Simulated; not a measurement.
**MnO (Manganosite): further runs on the relaxed cell**

The task here is to estimate one member of a computed series from the others.

Method: DFT PBE, scalar-relativistic, plane waves, PAW.

1 further run of the same task is left out (set aside as unsound or not needed).

### The structure to begin with

It takes space group Fm-3m (No. 225, cubic). The conventional cell has a = 4.443 Å, b = 4.443 Å, c = 4.443 Å, α = 90.00°, β = 90.00°, γ = 90.00°. Mn (site symmetry m-3m) has 6 O at 2.22 Å as nearest neighbours. Around O (site symmetry m-3m) lie 6 Mn at 2.22 Å.

As a file:

```cif
data_structure
_symmetry_space_group_name_H-M 'Fm-3m'
_symmetry_Int_Tables_number 225
_cell_length_a 4.4427
_cell_length_b 4.4427
_cell_length_c 4.4427
_cell_angle_alpha 90.000
_cell_angle_beta 90.000
_cell_angle_gamma 90.000
_cell_volume 87.69
loop_
_atom_site_label
_atom_site_type_symbol
_atom_site_symmetry_multiplicity
_atom_site_Wyckoff_symbol
_atom_site_fract_x
_atom_site_fract_y
_atom_site_fract_z
_atom_site_occupancy
Mn1 Mn 4 a 0.00000 0.00000 0.00000 1
O1 O 4 b 0.50000 0.00000 0.00000 1
```

It is the result of an earlier relaxation at this level (volume 10.96 Å³/atom; gap on the mesh: none (metal), site moments up to 4.0 μB).

Set-up of the first run:

Input file input.yaml:

```yaml
crystal:
  lattice:
    - [0.0, 2.2213307681, 2.2213307681]
    - [2.2213307681, 0.0, 2.2213307681]
    - [2.2213307681, 2.2213307681, 0.0]
  atoms:
    - { symbol: Mn, position: [0.0, 0.0, 0.0], spin: 4.44 }
    - { symbol: O, position: [0.5, 0.5, 0.5], spin: 0.25 }
basis:
  ecutwfc: 420
kpoints:
  mp_grid: { grid: [16, 16, 16] }
  band_path:
    path:
      - [[0.0, 0.0, 0.0], [0.5, 0.0, 0.5], [0.625, 0.25, 0.625]]
      - [[0.375, 0.375, 0.75], [0.0, 0.0, 0.0], [0.5, 0.5, 0.5], [0.5, 0.25, 0.75], [0.5, 0.0, 0.5]]
    npoints: 14
hamiltonian:
  xc: pbe
scf:
  occupations: { method: gaussian, width: 0.1 }
  n_extra_bands: 6
output:
  forces: true
  stress: true
  eigenvalues: true
  populations: true
  dos: { projected: true, de: 0.02, nscf_kmesh: { grid: [24, 24, 24] } }
  bader: true
  write_density: true
  write_potential: true
  elf: true
  volumetric_format: npy
magnetization:
  spin_polarized: true
checkpoint:
  read: start.run
  write: ck
  compress: false
  write_wavefunctions: false
  write_every: 100000
```

Started as:

```bash
$ dft run input.yaml --threads 1 --pin off --max-ram 2560MiB --backend cpu --events-out ev --progress --plain --runs-dir out
```

Steps of the session up to this table: Bands, states and charges; The cell as listed, for comparison; The cell scaled to 0.97 of its volume; Volume × 1.03; Point at V/V0 = 0.94; Volume × 1.06; Volume × 0.91; Point at V/V0 = 1.10; The cell scaled to 0.88 of its volume.

One of the session's tables, all rows but one given; the rest of the session is left out.

```
volume (Å³/atom)  energy above the lowest point (meV/atom)  pressure (GPa)  largest moment (μB)
           9.645                                      63.0           16.59                 3.67
           9.974                                      33.9           11.83                 3.79
          10.303                                         ?               ?                    ?
          10.632                                       3.2            3.24                 3.96
          10.961                                       0.0           -0.02                 4.04
          11.290                                       3.1           -3.13                 4.11
          11.618                                      12.4           -5.89                 4.16
          12.057                                      32.7           -9.17                 4.23
```

**Question.** Estimate the row for volume (Å³/atom) = 10.303.

Worked estimate for «energy above the lowest point (meV/atom)». A straight line through the neighbours (9.974, 33.9) and (10.632, 3.2) gives 33.9 + (3.2 − 33.9) × (10.303 − 9.974) / (10.632 − 9.974) = 18.5; a parabola fitted to 4 rows on both sides gives 14.2.

The run gave: energy above the lowest point (meV/atom): 13.7; pressure (GPa): 7.34; largest moment (μB): 3.88. In «energy above the lowest point (meV/atom)» the line misses by +4.8 and the parabola by +0.5.

To keep in mind: With one magnetic atom in the cell only ferromagnetic order fits, and no U was applied, so an antiferromagnetic state was not tested. Without a U such compounds often come out metallic though many are antiferromagnetic insulators. Warnings in the runs' records: stability check not made.

Run times: 10 of the runs behind this (inputs of 2 atoms) took 4.3 to 16 s of wall time each (median 5.1 s), on one thread of AMD EPYC 9R45 (Zen 5). For example: PBE single point (8 runs), 4.3 to 7.4 s each; PBE cell relaxation, 16 s. Each time covers all that its run computed. The hosts were shared, and the program was a development build.
